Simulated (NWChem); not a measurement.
aniline (C₆H₇N); SMILES c1cc(ccc1)N

```xyz
14

N     -0.0559     2.3254     0.0000
C     -0.0067     0.9451     0.0000
C     -0.0058     0.2224     1.2062
C     -0.0051    -1.1687     1.2001
C     -0.0047    -1.8795     0.0000
C     -0.0051    -1.1687    -1.2001
C     -0.0058     0.2224    -1.2062
H      0.2543     2.7874    -0.8444
H      0.2543     2.7874     0.8444
H     -0.0098     0.7649     2.1560
H     -0.0033    -1.7050     2.1528
H     -0.0032    -2.9714     0.0000
H     -0.0033    -1.7050    -2.1528
H     -0.0098     0.7649    -2.1560
```
Atoms are numbered in this order, from 1.

Computed with NWChem. Pople sets run with spherical d functions. Coordinates come from a PBE0/def2-SVP optimisation. Vzz is the largest principal value of the second derivative of the potential at the nucleus (NWChem prints the opposite sign); η is the asymmetry. Non-relativistic.

| level | Vzz N1 (a.u.) | η N1 |
|---|---|---|
| PBE0/def2-TZVP | ? | 0.09 |
| PBE0/def2-SVP | -1.062 | 0.07 |
| CAM-B3LYP/6-31G* | -1.063 | 0.08 |
| CAM-B3LYP/def2-SVP | -1.098 | 0.07 |

Q: Some entries are withheld; supply them.

A: 
- PBE0/def2-TZVP, Vzz N1 (a.u.): -1.031
